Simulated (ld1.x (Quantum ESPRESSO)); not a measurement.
# Pseudopotential generation for Ag: PAW, PBE

Aim: build the potential from the settings below, then test how well it stands in for the atom: other configurations, scattering, ghost states and the plane-wave cutoff that it needs.

Program: ld1.x (Quantum ESPRESSO) 7.5. Reference atom: PBE, scalar-relativistic, spherical and spin-unpolarised. All values are calculated.

**1. The design**

The settings as typed:

- element: silver (Ag, Z = 47)
- type: PAW
- frozen core: [Kr]
- valence charge: 11
- reference configuration: 4d10 5s0.75 5p0.25
- partial waves: 5s (bound): rcut 2.10, rcutus 2.60 bohr; 5s channel at 1.65 Ry: rcut 2.10, rcutus 2.60 bohr; 5p (bound): rcut 3.50, rcutus 3.80 bohr; 5p channel at 2.6 Ry: rcut 3.50, rcutus 3.80 bohr; 4d (bound): rcut 1.10, rcutus 1.40 bohr; 4d channel at 2.05 Ry: rcut 1.10, rcutus 1.40 bohr
- local potential: all-electron potential smoothed inside 1.50 bohr (lloc = -1)
- core correction: Bessel-smoothed model core inside 1.45 bohr
- augmentation charge: PSQ, inside the norm-conserving radii

The nodes and maxima of the atom's own shells, from an earlier all-electron run, set the scale for the radii.

All-electron outer shells of the reference configuration (PBE, scalar-relativistic, ld1.x):

```json
{"shell": "4s", "level (eV)": "-95.62", "outermost node (bohr)": "0.44", "outermost maximum (bohr)": "0.82"}
{"shell": "4p", "level (eV)": "-59.14", "outermost node (bohr)": "0.44", "outermost maximum (bohr)": "0.87"}
{"shell": "4d", "level (eV)": "-8.00", "outermost node (bohr)": "0.43", "outermost maximum (bohr)": "1.04"}
{"shell": "5s", "level (eV)": "-4.80", "outermost node (bohr)": "1.11", "outermost maximum (bohr)": "2.49"}
{"shell": "5p", "level (eV)": "-1.04", "outermost node (bohr)": "1.25", "outermost maximum (bohr)": "3.76"}
```

**2. Generating the potential**

Input file Ag.in:

```
 &input
   title='Ag', zed=47., rel=1, dft='PBE', iswitch=3,
   config='[Kr] 4d10 5s0.75 5p0.25',
   nld=3, rlderiv=4.10, eminld=-3.0, emaxld=5.0, deld=0.02
 /
 &inputp
   pseudotype=3, lpaw=.true., tm=.true., lloc=-1, rcloc=1.50,
   nlcc=.true., new_core_ps=.true., rcore=1.45,
   which_augfun='PSQ', rmatch_augfun_nc=.true.,
   file_pseudopw='Ag.UPF', file_wfcaegen='ae.wfc', file_wfcncgen='nc.wfc', file_beta='beta', file_chi='chi', file_wfcusgen='us.wfc'
 /
6
5S  1  0   0.75   0.00  2.10  2.60  0.0
5S  1  0   0.00   1.65  2.10  2.60  0.0
5P  2  1   0.25   0.00  3.50  3.80  0.0
5P  2  1   0.00   2.60  3.50  3.80  0.0
4D  3  2  10.00   0.00  1.10  1.40  0.0
4D  3  2   0.00   2.05  1.10  1.40  0.0
 &test
   configts(1)='4d10 5s0.75 5p0.25'
 /
```

Launch:

```
$ ld1.x < Ag.in > Ag.out
```

What the program wrote to Ag.out (without the banner and most projector matrices):

```text
     Program LD1 v.7.5
     --------------------------- All-electron run ----------------------------

     Ag
     scalar relativistic calculation

     atomic number is 47.00
     dft =PBE   lsd =0 sic =0 latt =0  beta=0.20 tr2=1.0E-14
     Exchange-correlation= PBE
                           (   1   4   3   4   0   0   0)
     mesh =1237 r(mesh) =  99.46963 a.u. xmin = -7.00 dx = 0.01250
     1 Ry =  13.60569312 eV, c = 137.03599908

     n l     nl                  e(Ry)          e(Ha)          e(eV)
     1 0     1S 1( 2.00)     -1861.7947      -930.8973    -25331.0068
     2 0     2S 1( 2.00)      -274.1552      -137.0776     -3730.0721
     2 1     2P 1( 6.00)      -245.9087      -122.9544     -3345.7584
     3 0     3S 1( 2.00)       -50.2927       -25.1463      -684.2667
     3 1     3P 1( 6.00)       -41.0154       -20.5077      -558.0425
     4 0     4S 1( 2.00)        -7.0277        -3.5139       -95.6173
     4 1     4P 1( 6.00)        -4.3465        -2.1733       -59.1378
     3 2     3D 1(10.00)       -26.3879       -13.1939      -359.0256
     4 2     4D 1(10.00)        -0.5883        -0.2941        -8.0038
     5 0     5S 1( 0.75)        -0.3526        -0.1763        -4.7973
     5 1     5P 1( 0.25)        -0.0764        -0.0382        -1.0393

     final scf error:  8.6E-15 reached in  27 iterations

     Etot =  -10632.007516 Ry,   -5316.003758 Ha, -144655.831543 eV

     Ekin =   11045.609226 Ry,    5522.804613 Ha,  150283.169488 eV
     Encl =  -25698.031283 Ry,  -12849.015641 Ha, -349639.527498 eV
     Eh   =    4318.551122 Ry,    2159.275561 Ha,   58756.881296 eV
     Exc  =    -298.136581 Ry,    -149.068290 Ha,   -4056.354828 eV

     normalization and overlap integrals

     s(1S/1S) =  1.000000  <r> =   0.0311  <r2> =    0.0013  r(max) =   0.0202
     s(2S/2S) =  1.000000  <r> =   0.1349  <r2> =    0.0215  r(max) =   0.1136
     s(2P/2P) =  1.000000  <r> =   0.1177  <r2> =    0.0169  r(max) =   0.0907
     s(3S/3S) =  1.000000  <r> =   0.3685  <r2> =    0.1554  r(max) =   0.3328
     s(3P/3P) =  1.000000  <r> =   0.3676  <r2> =    0.1569  r(max) =   0.3246
     s(4S/4S) =  1.000000  <r> =   0.9121  <r2> =    0.9433  r(max) =   0.8186
     s(4P/4P) =  1.000000  <r> =   1.0011  <r2> =    1.1501  r(max) =   0.8714
     s(3D/3D) =  1.000000  <r> =   0.3458  <r2> =    0.1425  r(max) =   0.2725
     s(4D/4D) =  1.000000  <r> =   1.4132  <r2> =    2.4852  r(max) =   1.0381
     s(5S/5S) =  1.000000  <r> =   3.1314  <r2> =   11.4495  r(max) =   2.4902
     s(5P/5P) =  1.000000  <r> =   5.3277  <r2> =   34.8333  r(max) =   3.7616

     ------------------------ End of All-electron run ------------------------

     --------------------- Generating PAW atomic setup --------------------

      Generating local potential from pseudized AE potential:
      Matching radius rcloc =   1.5000

      Local pseudo, rcloc= 1.492 Estimated cut-off energy=    11.43 Ry

      Computing core charge for nlcc:

       r > 1.45 : true rho core
      Core charge pseudized with two Bessel functions
      Integrated core pseudo-charge :  10.28
      Wfc-us  5S rcutus= 2.585  Estimated cut-off energy=     6.73 Ry
      Wfc-us  5S rcutus= 2.585  Estimated cut-off energy=    11.37 Ry
      Wfc-us  5P rcutus= 3.762  Estimated cut-off energy=     5.29 Ry
      Wfc-us  5P rcutus= 3.762  Estimated cut-off energy=     5.69 Ry
      Wfc-us  4D rcutus= 1.384  Estimated cut-off energy=    59.69 Ry
      Wfc-us  4D rcutus= 1.384  Estimated cut-off energy=    72.93 Ry

     Required augmentation: PSQ   radius:    3.800000

     Q pseudized with Bessel functions
     Expected ecutrho=     397.3223 due to l1=  2   l2=  2

     Estimated PAW energy = -355.091475 Ryd

     The PAW screened D coefficients
     1.29440     1.55705     0.00000     0.00000     0.00000     0.00000
     1.55705     1.92260     0.00000     0.00000     0.00000     0.00000
     0.00000     0.00000     0.16479     0.31261     0.00000     0.00000
     0.00000     0.00000     0.31261     0.69288     0.00000     0.00000
     0.00000     0.00000     0.00000     0.00000    -0.78599    -0.57872
     0.00000     0.00000     0.00000     0.00000    -0.57872    -0.40833

     The PAW descreened D coefficients (US)
     0.62782     0.56907     0.00000     0.00000     0.00000     0.00000
     0.56907     0.48255     0.00000     0.00000     0.00000     0.00000
     0.00000     0.00000     0.10584    -0.25972     0.00000     0.00000
     0.00000     0.00000    -0.25972     0.24760     0.00000     0.00000
     0.00000     0.00000     0.00000     0.00000    -0.00553     0.27664
     0.00000     0.00000     0.00000     0.00000     0.27664     0.07606

     ------------------- End of pseudopotential generation -------------------

     [... the all-electron block is printed once more ...]


     Computing logarithmic derivative in   4.08010
     Computing logarithmic derivative in   4.08010
     Computing the partial wave expansion
     R is outside the sphere for l=    0 j= 0.00
     R is outside the sphere for l=    0 j= 0.00
     R is outside the sphere for l=    1 j= 0.00
     R is outside the sphere for l=    1 j= 0.00
     R is outside the sphere for l=    2 j= 0.00
     R is outside the sphere for l=    2 j= 0.00

     ---------------------- Testing the pseudopotential ----------------------

     Ag
     scalar relativistic calculation

     atomic number is 47.00   valence charge is 11.00
     dft = SLA  PW   PBX  PBC   lsd =0 sic =0 latt =0  beta=0.20 tr2=1.0E-14
     mesh =1237 r(mesh) =  99.46963 xmin = -7.00 dx = 0.01250

     n l     nl             e AE (Ry)        e PS (Ry)    De AE-PS (Ry)
     3 2     4D   1(10.00)       -0.58827       -0.58828        0.00001
     1 0     5S   1( 0.75)       -0.35259       -0.35259        0.00000
     2 1     5P   1( 0.25)       -0.07639       -0.07639       -0.00000

     eps = 6.1E-16  iter =  4

     Etot =  -10632.007516 Ry,   -5316.003758 Ha, -144655.831543 eV
     Etotps =  -355.091530 Ry,    -177.545765 Ha,   -4831.266386 eV

     Ekin =     156.639117 Ry,      78.319558 Ha,    2131.183757 eV
     Encl =    -285.418970 Ry,    -142.709485 Ha,   -3883.322914 eV
     Ehrt =      71.824886 Ry,      35.912443 Ha,     977.227364 eV
     Ecxc =    -298.136564 Ry,    -149.068282 Ha,   -4056.354593 eV
     (Ecc =     -17.449887 Ry,      -8.724943 Ha,    -237.417801 eV)

     ---------------------- End of pseudopotential test ----------------------
```

It took 2.2 s on 1 thread, shared host. This counts the later configuration tests of the new file too.

All-electron and pseudo partial waves u(r) = r·R(r), from the program's wave files:

```
r (bohr)    4d AE   4d PS
   0.190  -0.4345  0.0254
   0.380  -0.1537  0.1726
   0.570   0.3980  0.4444
   0.760   0.7511  0.7222
   0.950   0.8852  0.8789
   1.140   0.8840  0.8882
   1.330   0.8189  0.8190
   1.520   0.7306  0.7306
   1.710   0.6392  0.6392
   1.900   0.5535  0.5535
   2.090   0.4766  0.4766
   2.280   0.4093  0.4093
   2.470   0.3510  0.3510
   2.660   0.3008  0.3008
   2.850   0.2578  0.2578
   3.040   0.2210  0.2210
   3.230   0.1895  0.1895
   3.420   0.1626  0.1626
   3.610   0.1396  0.1396
   3.800   0.1199  0.1199
   3.990   0.1030  0.1030
   4.180   0.0885  0.0885
   4.370   0.0761  0.0761
   4.560   0.0655  0.0655
   4.750   0.0564  0.0564
   4.940   0.0486  0.0486
```

**3. Testing the new file in other configurations**

Input file Ag.test.in:

```
 &input
   title='Ag', zed=47., rel=1, dft='PBE', iswitch=2,
   config='[Kr] 4d10 5s0.75 5p0.25'
 /
 &test
   file_pseudo='Ag.UPF', nconf=8,
   configts(1)='4d10 5s0.75 5p0.25',
   configts(2)='4d10 5s1 5p0',
   configts(3)='4d10 5s0 5p0',
   configts(4)='4d9 5s0 5p0',
   configts(5)='4d10 5s0.5 5p0',
   configts(6)='4d9 5s1 5p1',
   configts(7)='4d8 5s0 5p0',
   configts(8)='4d10 5s0 5p1'
 /
```

Launch:

```
$ ld1.x < Ag.test.in > Ag.test.out
```

Ag.test.out, the pseudopotential blocks, each with the warnings that came before it:

```text
     ---------------------- Testing the pseudopotential ----------------------

     Ag
     scalar relativistic calculation

     atomic number is 47.00   valence charge is 11.00
     dft =SLA  PW   PBX  PBC   lsd =0 sic =0 latt =0  beta=0.20 tr2=1.0E-14
     mesh =1237 r(mesh) =  99.46963 xmin = -7.00 dx = 0.01250

     n l     nl             e AE (Ry)        e PS (Ry)    De AE-PS (Ry)
     3 2     4D   1(10.00)       -0.58827       -0.58828        0.00001
     1 0     5S   1( 0.75)       -0.35259       -0.35259        0.00000
     2 1     5P   1( 0.25)       -0.07639       -0.07639       -0.00000

     eps = 6.1E-16  iter =  4

     Etot =  -10632.007516 Ry,   -5316.003758 Ha, -144655.831543 eV
     Etotps =  -355.091530 Ry,    -177.545765 Ha,   -4831.266386 eV

     Ekin =     156.639117 Ry,      78.319558 Ha,    2131.183757 eV
     Encl =    -285.418970 Ry,    -142.709485 Ha,   -3883.322914 eV
     Ehrt =      71.824886 Ry,      35.912443 Ha,     977.227364 eV
     Ecxc =    -298.136564 Ry,    -149.068282 Ha,   -4056.354593 eV
     (Ecc =     -17.449887 Ry,      -8.724943 Ha,    -237.417801 eV)

     ---------------------- End of pseudopotential test ----------------------

     ---------------------- Testing the pseudopotential ----------------------

     Ag
     [...]
     n l     nl             e AE (Ry)        e PS (Ry)    De AE-PS (Ry)
     3 2     4D   1(10.00)       -0.54707       -0.54712        0.00005
     1 0     5S   1( 1.00)       -0.32373       -0.32372       -0.00001
     2 1     5P   1( 0.00)       -0.05415       -0.05407       -0.00007

     eps = 9.4E-15  iter = 12

     Etot =  -10632.075544 Ry,   -5316.037772 Ha, -144656.757108 eV
     Etotps =  -355.159604 Ry,    -177.579802 Ha,   -4832.192587 eV
     dEtot_ae =      -0.068028 Ry
     dEtot_ps =      -0.068075 Ry,   Delta E=       0.000047 Ry

     [...]
     ---------------------- End of pseudopotential test ----------------------

     Warning: n=2, l=1 expected 0 nodes, found 1
     ---------------------- Testing the pseudopotential ----------------------

     Ag
     [...]
     n l     nl             e AE (Ry)        e PS (Ry)    De AE-PS (Ry)
     3 2     4D   1(10.00)       -1.14941       -1.14897       -0.00045
     1 0     5S   1( 0.00)       -0.82952       -0.82978        0.00026
     2 1     5P   1( 0.00)       -0.46274       -0.46274        0.00000

     eps = 7.8E-15  iter = 14

     Etot =  -10631.505396 Ry,   -5315.752698 Ha, -144648.999851 eV
     Etotps =  -354.589227 Ry,    -177.294613 Ha,   -4824.432207 eV
     dEtot_ae =       0.502120 Ry
     dEtot_ps =       0.502303 Ry,   Delta E=      -0.000183 Ry

     [...]
     ---------------------- End of pseudopotential test ----------------------

     ---------------------- Testing the pseudopotential ----------------------

     Ag
     [...]
     n l     nl             e AE (Ry)        e PS (Ry)    De AE-PS (Ry)
     3 2     4D   1( 9.00)       -2.12347       -2.13333        0.00986  !
     1 0     5S   1( 0.00)       -1.52825       -1.52972        0.00148
     2 1     5P   1( 0.00)       -1.05448       -1.05578        0.00130

     eps = 4.6E-15  iter =  7

     Etot =  -10629.880051 Ry,   -5314.940025 Ha, -144626.885902 eV
     Etotps =  -352.960008 Ry,    -176.480004 Ha,   -4802.265550 eV
     dEtot_ae =       2.127465 Ry
     dEtot_ps =       2.131522 Ry,   Delta E=      -0.004057 Ry

     [...]
     ---------------------- End of pseudopotential test ----------------------

     ---------------------- Testing the pseudopotential ----------------------

     Ag
     [...]
     n l     nl             e AE (Ry)        e PS (Ry)    De AE-PS (Ry)
     3 2     4D   1(10.00)       -0.83550       -0.83528       -0.00023
     1 0     5S   1( 0.50)       -0.56705       -0.56716        0.00011
     2 1     5P   1( 0.00)       -0.24582       -0.24592        0.00010

     eps = 2.2E-15  iter =  9

     Etot =  -10631.853820 Ry,   -5315.926910 Ha, -144653.740400 eV
     Etotps =  -354.937807 Ry,    -177.468904 Ha,   -4829.174881 eV
     dEtot_ae =       0.153696 Ry
     dEtot_ps =       0.153723 Ry,   Delta E=      -0.000027 Ry

     [...]
     ---------------------- End of pseudopotential test ----------------------

     ---------------------- Testing the pseudopotential ----------------------

     Ag
     [...]
     n l     nl             e AE (Ry)        e PS (Ry)    De AE-PS (Ry)
     3 2     4D   1( 9.00)       -0.92072       -0.91877       -0.00195
     1 0     5S   1( 1.00)       -0.49606       -0.49546       -0.00060
     2 1     5P   1( 1.00)       -0.15316       -0.15413        0.00097

     eps = 3.5E-15  iter = 24

     Etot =  -10631.445495 Ry,   -5315.722747 Ha, -144648.184856 eV
     Etotps =  -354.527702 Ry,    -177.263851 Ha,   -4823.595119 eV
     dEtot_ae =       0.562021 Ry
     dEtot_ps =       0.563828 Ry,   Delta E=      -0.001807 Ry

     [...]
     ---------------------- End of pseudopotential test ----------------------

     ---------------------- Testing the pseudopotential ----------------------

     Ag
     [...]
     n l     nl             e AE (Ry)        e PS (Ry)    De AE-PS (Ry)
     3 2     4D   1( 8.00)       -3.21492       -3.24780        0.03288  !
     1 0     5S   1( 0.00)       -2.31048       -2.31800        0.00753  !
     2 1     5P   1( 0.00)       -1.74292       -1.74292        0.00000

     eps = 3.4E-16  iter =  9

     Etot =  -10627.219911 Ry,   -5313.609956 Ha, -144590.692866 eV
     Etotps =  -350.279395 Ry,    -175.139698 Ha,   -4765.793958 eV
     dEtot_ae =       4.787604 Ry
     dEtot_ps =       4.812135 Ry,   Delta E=      -0.024530 Ry

     [...]
     ---------------------- End of pseudopotential test ----------------------
```

1 test gave no usable energy difference (4d10 5s0 5p1); the test run stopped with "negative rho".

Energies count from the reference configuration 4d10 5s0.75 5p0.25; the error is all-electron less pseudo. A star marks tests that logged a warning.

```tsv
valence configuration	charge	ΔE all-electron (eV)	error AE − PS (meV)
4d10 5s1 5p0	0	-0.926	+0.6
4d10 5s0 5p0 *	+1	6.832	-2.5
4d9 5s0 5p0	+2	28.946	-55
4d10 5s0.5 5p0	+0.5	2.091	-0.4
4d9 5s1 5p1	0	7.647	-25
4d8 5s0 5p0	+3	65.139	-334
```

**4. Does it scatter like the atom?**

Taken from the files of the generation run. The phase is arctan(r·u′/u) with u = r·R, unwrapped, with energies in Ry. A pole is an energy at which the radial function vanishes at the test radius. The pseudo phase is shifted by a multiple of π to meet the all-electron one at the reference energy. Levels narrower than the energy grid can be missing from the poles. The last column is the largest difference on the grid between −1 and +1 Ry.

| channel | radius (bohr) | reference (Ry) | poles AE | poles PS | window around the reference with phases within 0.05 rad (Ry) | largest difference near zero (rad) |
| --- | --- | --- | --- | --- | --- | --- |
| s | 4.08 | -0.35 | -0.06, 2.85 | -0.06, 2.85 | below 4.6 | 0.000 |
| p | 4.08 | -0.08 | 0.55, 3.62 | 0.52, 0.68, 3.60 | below 0.6 | 3.134 |
| d | 4.08 | -0.59 | -0.57, 1.67 | -0.57, 1.67 | the whole range | 0.001 |

Phases (rad) along the scan:

```
E (Ry)    p AE    p PS    s AE    s PS
 -3.00   1.425   1.425   1.421   1.421
 -2.52   1.410   1.410   1.405   1.405
 -2.04   1.390   1.390   1.381   1.381
 -1.56   1.360   1.360   1.344   1.344
 -1.08   1.308   1.307   1.265   1.265
 -0.60   1.177   1.176   0.839   0.839
 -0.12   0.178   0.178  -1.520  -1.520
  0.36  -1.464  -1.470  -1.763  -1.763
  0.84  -1.674  -4.808  -2.066  -2.066
  1.32  -1.866  -5.007  -3.761  -3.761
  1.80  -2.802  -5.955  -4.483  -4.483
  2.28  -4.371  -7.513  -4.630  -4.630
  2.76  -4.589  -7.730  -4.702  -4.702
  3.24  -4.671  -7.813  -4.754  -4.755
  3.72  -4.723  -7.867  -4.811  -4.813
  4.20  -4.769  -7.918  -4.904  -4.911
  4.68  -4.827  -7.989  -5.209  -5.281
```

**5. Plane-wave convergence, by spherical Bessel functions**

A separate test, outside the generator: the pseudo-atom's Hamiltonian at the reference potential is diagonalised in spherical Bessel functions j_l(qr) that vanish at 20 bohr, with q² up to the cutoff.

All-electron valence levels (Ry): 5s -0.3526, 5p -0.0764, 4d -0.5883. The lowest levels of each channel (Ry) by cutoff; the last column sums, over occupied levels, occupation times the distance from the level at 400 Ry. A positive value at high cutoff is not a bound level.

```
cutoff (Ry)     s #1     s #2     p #1     d #1    f #1  Σ f·Δε (mRy)
          8  -0.3528  -0.0148  -0.0763   0.0346  0.0891        6229.6
         12  -3.9450  -0.3526  -0.0763   0.0286  0.0891        6169.0
         18  -7.6916  -0.3526  -0.0763  -0.1237  0.0891        4645.9
         25  -8.9448  -0.3526  -0.0763  -0.3331  0.0891        2552.8
         35  -9.5362  -0.3526  -0.0763  -0.5261  0.0891         622.7
         50  -9.6805  -0.3526  -0.0763  -0.5861  0.0891          22.4
         55  -9.6866  -0.3526  -0.0763  -0.5874  0.0891           9.5
         60  -9.6894  -0.3526  -0.0763  -0.5876  0.0891           7.2
         80  -9.6918  -0.3526  -0.0763  -0.5879  0.0891           4.2
        100  -9.6921  -0.3526  -0.0763  -0.5883  0.0891           0.8
        120  -9.6921  -0.3526  -0.0763  -0.5883  0.0891           0.7
        400  -9.6921  -0.3526  -0.0763  -0.5883  0.0891           0.0
```

The sum stays within 10 mRy from 55 Ry and within 1 mRy from 100 Ry. The sum leaves out empty levels, which can need more. Ghost test: ghost state, bound below the all-electron valence or empty levels of the same l: s at -131.9 eV.

**6. What came out**

| quantity | value |
| --- | --- |
| cutoffs for 10 and 1 mRy, occupied levels | 55 Ry and 100 Ry |
| bound ghosts | s at -131.87 eV |
| largest test error (AE − PS) | -334 meV, for 4d8 5s0 5p0 (1 test unsolved) |
| largest phase difference near zero energy, channels read | 3.134 rad |
| lowest eigenvalue of the overlap (Bessel basis) | 0.250 (s) |
| density cutoff estimated by the generator | 397 Ry |

It has a bound ghost (s), a state that the atom doesn't have, and that rules the file out. By total energies transferability is poor: the largest error is 334 meV on 65.1 eV, for 4d8 5s0 5p0. That test lies far up in energy; among those under 40 eV, nearer to bonding, the largest error is 55 meV. The potential is of middling hardness: the looser tolerance needs 55 Ry. The slowest occupied level is 4d: taken alone it needs 55 Ry to come within 1 mRy, against 6 Ry or less for 5s. Of the channels read, p scatters worst near zero energy, by up to 3.13 rad. A step near π is an extra or missing state, not a misfit of shape. All of this concerns the isolated atom, not yet a solid.
